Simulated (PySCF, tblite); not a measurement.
# C₅H₁₁GaGe: geometry, infrared bands and NMR shifts

Aim: predict the infrared bands and NMR shifts of C₅H₁₁GaGe (`[GaH2][CH2][Ge@H]1[CH]=CC[CH2]1`).

Computed with tblite 0.8.0 and PySCF 2.14.0, with density-fitted response routines of our own, on a single molecule in the gas phase. Atoms are numbered from 0 throughout.

## 1. Starting geometry

18 atoms, charge 0, multiplicity 1; geometry from: force field or distance geometry start.

Bonds of the start (Å): Ga0–C1 2.08, C1–Ge2 1.89, Ge2–C3 1.96, C3–C4 1.32, C4–C5 1.45, C5–C6 1.52, C6–Ge2 2.00, Ga0–H7 1.57, Ga0–H8 1.67, C1–H9 1.10, C1–H10 1.12, Ge2–H11 1.53, C3–H12 1.08, C4–H13 1.11, C5–H14 1.13, C5–H15 1.10, C6–H16 1.10, C6–H17 1.09.

## 2. Relaxing the molecule with GFN2-xTB

Job settings and geometry (Å):

```
{"job": {"kind": "relax", "xc": "GFN2-xTB", "basis": "xTB"}, "charge": 0, "multiplicity": 1}
Ga     3.378300    -0.324700     0.813300
C      1.709400    -0.791400    -0.344100
Ge    -0.000300    -0.563000     0.428500
C     -0.404400     1.295300     0.918300
C     -1.672200     1.445800     0.599100
C     -2.355100     0.316600     0.002900
C     -1.467800    -0.488700    -0.925900
H      3.600200     1.222700     0.686400
H      4.629500    -1.406100     0.548100
H      1.846600    -0.394400    -1.357600
H      1.961300    -1.887200    -0.333700
H     -0.423200    -1.548600     1.519600
H      0.276000     1.998800     1.386400
H     -2.164200     2.431100     0.765600
H     -2.571900    -0.397500     0.856600
H     -3.327200     0.564600    -0.459600
H     -1.872400    -1.504000    -1.087900
H     -1.151200     0.037000    -1.821900
```

Run with:

```console
$ OMP_NUM_THREADS=1 python probes_run.py task.json out
```

This one command runs all jobs of the session in turn.

Log:

```text
step      E/eV     max force
  0    -525.17167    2.731
  1    -525.45442    1.280
  2    -525.58161    1.023
  3    -525.74681    1.056
  4    -525.85351    1.114
  5    -525.95196    0.799
  6    -526.00444    0.559
  7    -526.04951    0.543
  8    -526.08229    0.562
  9    -526.10611    0.474
 10    -526.12470    0.345
 11    -526.14078    0.370
 12    -526.15720    0.415
 13    -526.17459    0.466
 14    -526.19025    0.335
 15    -526.20150    0.283
 16    -526.20798    0.161
 17    -526.21202    0.200
 18    -526.21610    0.186
 19    -526.22068    0.227
 20    -526.22546    0.195
 21    -526.23049    0.199
 22    -526.23616    0.207
 23    -526.24260    0.271
 24    -526.24987    0.253
 25    -526.25704    0.246
 26    -526.26305    0.210
 27    -526.26845    0.287
 28    -526.27333    0.294
 29    -526.27670    0.171
 30    -526.27881    0.100
 31    -526.28051    0.119
 32    -526.28253    0.205
 33    -526.28527    0.228
 34    -526.28843    0.171
 35    -526.29138    0.168
 36    -526.29380    0.119
 37    -526.29580    0.132
 38    -526.29758    0.106
 39    -526.29919    0.122
 40    -526.30065    0.112
 41    -526.30217    0.127
 42    -526.30383    0.146
 43    -526.30543    0.134
 44    -526.30708    0.120
 45    -526.30871    0.101
 46    -526.31047    0.096
 47    -526.31169    0.113
 48    -526.31353    0.092
 49    -526.31530    0.110
 50    -526.31737    0.129
 51    -526.31938    0.135
 52    -526.32133    0.125
 53    -526.32327    0.111
 54    -526.32536    0.155
 55    -526.32760    0.138
 56    -526.32975    0.111
 57    -526.33137    0.068
 58    -526.33202    0.050
 59    -526.33260    0.057
 60    -526.33304    0.069
 61    -526.33335    0.055
 62    -526.33355    0.029
 63    -526.33373    0.035
 64    -526.33393    0.042
 65    -526.33414    0.052
 66    -526.33436    0.042
 67    -526.33458    0.031
 68    -526.33480    0.034
 69    -526.33502    0.040
 70    -526.33524    0.038
 71    -526.33544    0.039
 72    -526.33562    0.027
 73    -526.33576    0.029
 74    -526.33586    0.027
 75    -526.33595    0.023
 76    -526.33604    0.024
 77    -526.33615    0.035
 78    -526.33628    0.034
 79    -526.33639    0.027
 80    -526.33649    0.022
 81    -526.33657    0.022
 82    -526.33666    0.027
 83    -526.33676    0.028
 84    -526.33689    0.027
 85    -526.33702    0.026
 86    -526.33714    0.025
 87    -526.33724    0.028
 88    -526.33734    0.026
 89    -526.33744    0.023
 90    -526.33755    0.026
 91    -526.33769    0.030
 92    -526.33788    0.043
 93    -526.33809    0.039
 94    -526.33828    0.031
 95    -526.33848    0.033
 96    -526.33875    0.051
 97    -526.33914    0.070
 98    -526.33963    0.065
 99    -526.34005    0.048
100    -526.34040    0.041
101    -526.34061    0.035
102    -526.34089    0.039
103    -526.34117    0.048
104    -526.34158    0.063
105    -526.34206    0.057
106    -526.34270    0.074
107    -526.34314    0.066
108    -526.34416    0.056
109    -526.34508    0.069
110    -526.34666    0.085
111    -526.34828    0.121
112    -526.35053    0.151
113    -526.35337    0.143
114    -526.35516    0.108
115    -526.35539    0.111
116    -526.35681    0.092
117    -526.35773    0.089
118    -526.35913    0.100
119    -526.36229    0.079
120    -526.36409    0.110
121    -526.36489    0.123
122    -526.36691    0.094
123    -526.36911    0.139
124    -526.37240    0.145
125    -526.37637    0.132
126    -526.37905    0.151
127    -526.38196    0.154
128    -526.38624    0.153
129    -526.38810    0.114
130    -526.39005    0.126
131    -526.39201    0.086
132    -526.39308    0.067
133    -526.39388    0.051
134    -526.39460    0.061
135    -526.39563    0.049
136    -526.39603    0.039
137    -526.39631    0.039
138    -526.39655    0.038
139    -526.39687    0.036
140    -526.39718    0.036
141    -526.39741    0.030
142    -526.39756    0.032
143    -526.39771    0.029
144    -526.39791    0.025
145    -526.39811    0.030
146    -526.39829    0.029
147    -526.39846    0.028
148    -526.39865    0.036
149    -526.39888    0.040
150    -526.39908    0.032
151    -526.39923    0.034
152    -526.39937    0.036
153    -526.39953    0.036
154    -526.39979    0.040
155    -526.40021    0.055
156    -526.40090    0.065
157    -526.40190    0.072
158    -526.40309    0.082
159    -526.40434    0.090
160    -526.40550    0.130
161    -526.40600    0.141
162    -526.40846    0.186
163    -526.41137    0.116
164    -526.41710    0.161
165    -526.42103    0.196
166    -526.42519    0.156
167    -526.42945    0.183
168    -526.43581    0.283
169    -526.44153    0.184
170    -526.44978    0.234
171    -526.46115    0.264
172    -526.47159    0.504
173    -526.46341    0.535
174    -526.48516    0.602
175    -526.48723    0.673
176    -526.50316    0.355
177    -526.49615    0.735
178    -526.51894    0.321
179    -526.52541    0.206
180    -526.53985    0.341
181    -526.54987    0.398
182    -526.56163    0.350
183    -526.56953    0.290
184    -526.57416    0.176
185    -526.57856    0.196
186    -526.58300    0.126
187    -526.58525    0.143
188    -526.58691    0.128
189    -526.58760    0.126
190    -526.58930    0.085
191    -526.59042    0.106
192    -526.59204    0.087
193    -526.59409    0.114
194    -526.59611    0.155
195    -526.59820    0.102
196    -526.60005    0.105
197    -526.60182    0.083
198    -526.60345    0.129
199    -526.60470    0.118
200    -526.60598    0.104
201    -526.60746    0.119
202    -526.60988    0.105
203    -526.61216    0.155
204    -526.61530    0.175
205    -526.61844    0.172
206    -526.61223    0.411
207    -526.62390    0.192
208    -526.62709    0.188
209    -526.63474    0.206
210    -526.63825    0.122
211    -526.63998    0.101
212    -526.64275    0.107
213    -526.64432    0.094
214    -526.64583    0.092
215    -526.64680    0.089
216    -526.64764    0.055
217    -526.64812    0.040
218    -526.64850    0.037
219    -526.64882    0.040
220    -526.64908    0.043
221    -526.64926    0.038
222    -526.64939    0.031
223    -526.64951    0.022
224    -526.64961    0.024
225    -526.64969    0.020
226    -526.64976    0.018
227    -526.64984    0.019
228    -526.64991    0.016
229    -526.64998    0.019
230    -526.65005    0.017
231    -526.65011    0.020
232    -526.65015    0.015
233    -526.65018    0.013
234    -526.65019    0.007
```

The steps of the relaxation: (not every step is listed)

| step | energy from step 0 (eV) | largest force (eV/Å) |
| --- | --- | --- |
| 0 | 0.0000 | 2.7305 |
| 1 | -0.2828 | 1.2800 |
| 2 | -0.4099 | 1.0228 |
| 3 | -0.5751 | 1.0557 |
| 4 | -0.6818 | 1.1142 |
| 5 | -0.7803 | 0.7992 |
| 6 | -0.8328 | 0.5592 |
| 7 | -0.8778 | 0.5431 |
| 8 | -0.9106 | 0.5620 |
| 30 | -1.1071 | 0.1004 |
| 52 | -1.1497 | 0.1251 |
| 74 | -1.1642 | 0.0266 |
| 96 | -1.1671 | 0.0506 |
| 118 | -1.1875 | 0.1003 |
| 140 | -1.2255 | 0.0365 |
| 162 | -1.2368 | 0.1865 |
| 184 | -1.4025 | 0.1762 |
| 206 | -1.4406 | 0.4109 |
| 228 | -1.4782 | 0.0156 |
| 229 | -1.4783 | 0.0186 |
| 230 | -1.4784 | 0.0172 |
| 231 | -1.4784 | 0.0203 |
| 232 | -1.4785 | 0.0152 |
| 233 | -1.4785 | 0.0128 |
| 234 | -1.4785 | 0.0071 |

Close pairs (by a distance rule), those that changed most:

| bond | before (Å) | after (Å) | change (Å) |
| --- | --- | --- | --- |
| Ga0–H8 | 1.675 | 1.567 | -0.108 |
| C1–Ge2 | 1.890 | 1.987 | +0.097 |
| C4–C5 | 1.448 | 1.500 | +0.052 |
| Ga0–C1 | 2.084 | 2.039 | -0.045 |
| C5–H14 | 1.134 | 1.093 | -0.041 |
| C1–H10 | 1.124 | 1.093 | -0.031 |
| C4–H13 | 1.114 | 1.086 | -0.027 |
| C3–C4 | 1.316 | 1.339 | +0.023 |

The final coordinates are the input of the step that follows.

## 3. Vibrational analysis with GFN2-xTB

Job settings and geometry (Å):

```
{"job": {"kind": "ir", "xc": "GFN2-xTB", "basis": "xTB"}, "charge": 0, "multiplicity": 1}
Ga     1.819320     0.906651     0.100577
C      1.697887    -0.972176    -0.681367
Ge     0.028239    -1.472124     0.272873
C     -0.049395    -0.020117     1.599057
C     -0.766650     0.989320     1.090125
C     -1.447739     0.805299    -0.234064
C     -1.588938    -0.682886    -0.566492
H      1.388149     2.207929    -0.652685
H      2.812501     1.165509     1.284422
H      1.597749    -1.095263    -1.761168
H      2.523974    -1.605911    -0.347335
H     -0.093837    -2.870597     0.869954
H      0.400178     0.042133     2.581375
H     -0.923785     1.931548     1.607543
H     -2.414396     1.315397    -0.241211
H     -0.822149     1.288250    -1.001717
H     -2.482842    -1.086499    -0.087402
H     -1.687023    -0.840146    -1.638422
```

Log:

```text
mode    cm-1     km/mol
  1      88.1      2.12
  2      96.5      4.30
  3     127.5      7.40
  4     145.3      1.32
  5     211.4      4.62
  6     310.6     12.33
  7     337.0     21.56
  8     349.8     13.73
  9     373.6     11.52
 10     486.0     81.18
 11     502.7     60.60
 12     523.1     11.88
 13     534.8     98.97
 14     562.7     52.18
 15     578.7    107.24
 16     591.8     81.93
 17     650.6    319.21
 18     670.3     38.21
 19     720.7    244.44
 20     732.6    141.17
 21     764.4     97.01
 22     895.9     11.47
 23     897.2      3.84
 24     919.7     14.01
 25     929.6      3.56
 26     962.6     68.43
 27    1032.9      7.67
 28    1096.9      1.61
 29    1106.8      1.07
 30    1151.6      5.96
 31    1226.7      1.72
 32    1268.4      0.33
 33    1307.0      3.48
 34    1394.0      0.39
 35    1442.2      5.36
 36    1457.2     11.49
 37    1595.0     31.65
 38    1606.1    251.55
 39    1639.8    677.37
 40    1821.3    563.42
 41    2846.9     29.30
 42    2917.8     22.01
 43    2938.0     17.78
 44    2954.8     21.89
 45    2962.8     46.45
 46    2993.2     40.67
 47    3000.3     22.91
 48    3031.2     38.34
```

Which atoms move in the most intense modes:

| cm⁻¹ | km/mol | atoms |
| --- | --- | --- |
| 535 | 99.0 | C4 15 %, H7 14 %, C3 13 %, H11 10 % |
| 579 | 107.2 | C1 30 %, H9 14 %, H11 14 %, C6 12 % |
| 651 | 319.2 | H11 41 %, C6 16 % |
| 721 | 244.4 | H8 30 %, H7 29 % |
| 733 | 141.2 | H12 19 %, H7 18 %, H8 15 %, H13 12 % |
| 1606 | 251.6 | H8 55 %, H7 41 % |
| 1640 | 677.4 | H7 55 %, H8 43 % |
| 1821 | 563.4 | H11 99 % |

## 4. NMR shieldings: PBE0/pcSseg-1

Settings changed since step 3:

```diff
@@ -1,2 +1,2 @@
-{"job": {"kind": "ir", "xc": "GFN2-xTB", "basis": "xTB"}, "charge": 0, "multiplicity": 1}
+{"job": {"kind": "nmr", "xc": "PBE0", "basis": "pcSseg-1"}, "charge": 0, "multiplicity": 1}
 Ga     1.819320     0.906651     0.100577
```

Level: GIAO PBE0/pcSseg-1 NMR shielding, non-relativistic, gas phase.

Log:

```text
coarse grid: 67928 points
cycle   1  E = -4197.6169724980  dE = -5.234e-01  |g| = 1.325e+00  |ddm| = 4.063e+00
cycle   2  E = -4197.5181957569  dE =  9.878e-02  |g| = 1.484e+00  |ddm| = 1.479e+00
cycle   3  E = -4197.7650605656  dE = -2.469e-01  |g| = 1.286e-01  |ddm| = 9.787e-01
cycle   4  E = -4197.7676898186  dE = -2.629e-03  |g| = 5.422e-02  |ddm| = 1.469e-01
cycle   5  E = -4197.7683779471  dE = -6.881e-04  |g| = 9.241e-03  |ddm| = 5.738e-02
cycle   6  E = -4197.7683976589  dE = -1.971e-05  |g| = 3.787e-03  |ddm| = 1.218e-02
cycle   7  E = -4197.7684006822  dE = -3.023e-06  |g| = 8.891e-04  |ddm| = 3.705e-03
final grid: 141464 points
cycle   8  E = -4197.7683407804  dE =  1.723e-07  |g| = 1.428e-03  |ddm| = 3.435e-03
cycle   9  E = -4197.7683397663  dE =  1.014e-06  |g| = 2.440e-03  |ddm| = 3.304e-03
cycle  10  E = -4197.7683412913  dE = -1.525e-06  |g| = 1.268e-04  |ddm| = 2.143e-03
cycle  11  E = -4197.7683412954  dE = -4.057e-09  |g| = 2.854e-05  |ddm| = 1.574e-04
cycle  12  E = -4197.7683412955  dE = -1.519e-10  |g| = 5.842e-06  |ddm| = 2.904e-05
converged SCF energy = -4197.7683412955

GIAO shielding tensors (ppm)
atom      isotropic    diamagn.    paramagn.     s11        s22        s33       span
  0 Ga    1365.223    2635.840   -1270.618   1298.218   1349.285   1448.164    149.946
  1 C      194.915     253.233     -58.318    185.985    195.870    202.892     16.907
  2 Ge    1379.622    2755.920   -1376.298   1307.614   1365.291   1465.961    158.347
  3 C       45.789     259.258    -213.469    -65.314     32.506    170.175    235.489
  4 C       23.193     255.663    -232.470    -97.114     18.201    148.492    245.607
  5 C      150.127     249.069     -98.942    131.313    150.541    168.528     37.215
  6 C      168.168     248.957     -80.788    150.488    172.210    181.806     31.318
  7 H       26.540      28.254      -1.714     19.871     23.776     35.973     16.102
  8 H       26.469      28.490      -2.021     19.929     22.052     37.426     17.496
  9 H       31.388      30.340       1.048     25.968     27.856     40.341     14.373
 10 H       31.223      29.779       1.443     26.258     26.961     40.449     14.191
 11 H       26.190      28.981      -2.791     19.523     20.348     38.699     19.176
 12 H       24.601      33.109      -8.508     23.034     23.929     26.841      3.807
 13 H       24.382      31.130      -6.747     23.033     23.481     26.633      3.600
 14 H       28.888      29.582      -0.694     22.948     27.198     36.518     13.570
 15 H       27.967      30.255      -2.288     23.502     27.906     32.494      8.992
 16 H       30.469      30.057       0.412     24.355     27.807     39.245     14.890
 17 H       30.285      30.170       0.115     25.944     27.106     37.804     11.860
```

It took 58 s on 1 thread of Arm Neoverse V1, shared host; peak memory 1.1 GiB.

Shifts follow as δ = σ(reference) − σ, with reference shieldings (ppm) from runs at the same level and on the same kind of geometry: 1H TMS 31.72, 13C TMS 186.9, 73Ge GeMe4 1331. The references are single molecules in the gas phase. Atoms listed in one row are averaged.

| atoms | environment | σ (ppm) | δ (ppm) |
| --- | --- | --- | --- |
| C4 | alkene CH | 23.2 | 163.7 |
| C3 | alkene CH | 45.8 | 141.1 |
| C5 | allylic sp3 CH2 | 150.1 | 36.8 |
| C6 | sp3 CH2 bonded to Ge | 168.2 | 18.8 |
| C1 | sp3 CH2 bonded to Ga and Ge | 194.9 | -8.0 |
| H13 | hydrogen on an alkene CH | 24.38 | 7.33 |
| H12 | hydrogen on an alkene CH | 24.60 | 7.12 |
| H11 | hydrogen on a germanium bonded to 3 C, in a 5-membered ring | 26.19 | 5.53 |
| H7, H8 | hydrogen on a Ga bonded to C | 26.50 | 5.21 |
| H15 | hydrogen on an allylic sp3 CH2 | 27.97 | 3.75 |
| H14 | hydrogen on an allylic sp3 CH2 | 28.89 | 2.83 |
| H17 | hydrogen on an sp3 CH2 bonded to Ge | 30.28 | 1.43 |
| H16 | hydrogen on an sp3 CH2 bonded to Ge | 30.47 | 1.25 |
| H10 | hydrogen on an sp3 CH2 bonded to Ga and Ge | 31.22 | 0.49 |
| H9 | hydrogen on an sp3 CH2 bonded to Ga and Ge | 31.39 | 0.33 |
| Ga0 | Ga bonded to C, 2 H | 1365 | – |
| Ge2 | germanium bonded to 3 C, H, in a 5-membered ring | 1380 | -49 |

The run also stored atomic charges by several schemes (e):

```
atoms  Mulliken    IAO  Hirshfeld  ESP fit
  Ga0      0.46   0.43       0.33     0.59
   C1     -0.76  -0.78      -0.28    -0.55
  Ge2      0.57   0.76       0.36     0.45
   C3     -0.45  -0.41      -0.13    -0.33
   C4     -0.11  -0.09      -0.01    -0.09
   C5     -0.21  -0.26      -0.07     0.12
   C6     -0.41  -0.50      -0.15    -0.38
```

Mayer bond orders: Ga0–C1 0.76, C1–Ge2 1.02, Ge2–C3 0.84, C3–C4 1.68, C4–C5 1.03, C5–C6 1.01, C6–Ge2 0.96.

Ring of atoms Ge2, C3, C4, C5, C6: NICS(0) -2.3, NICS(1) -3.2, NICS(1)zz -4.0 ppm (means of both faces).

## 5. Summary of results

| quantity | value |
| --- | --- |
| strongest single infrared mode (GFN2-xTB) | 1640 cm⁻¹, 677 km/mol |
| zero-point energy (GFN2-xTB) | 81.1 kcal/mol |
| 13C shifts against TMS (PBE0/pcSseg-1) | 163.7, 141.1, 36.8, 18.8, -8.0 ppm |
| 1H shifts against TMS (PBE0/pcSseg-1, means over atoms taken as alike) | 7.33, 7.12, 5.53, 5.21, 3.75, 2.83, 1.43, 1.25, 0.49, 0.33 ppm |
| 73Ge shifts against GeMe4 (PBE0/pcSseg-1) | -49 ppm |
| shieldings of Ga (PBE0/pcSseg-1) | Ga0 1365.2 ppm |

In words: Over 234 steps the energy fell by 1.479 eV; of the close pairs, Ga0–H8 changed most, 1.675 to 1.567 Å. No mode is imaginary among the 48: a minimum at this level. The strongest single mode, at 1640 cm⁻¹, moves mainly H7 and H8. Unscaled tight-binding wavenumbers are off by several per cent, some by more. Its intensities can rank the bands wrongly. Spin-orbit coupling is left out, which matters for shieldings and couplings at and beside the heavy atoms.
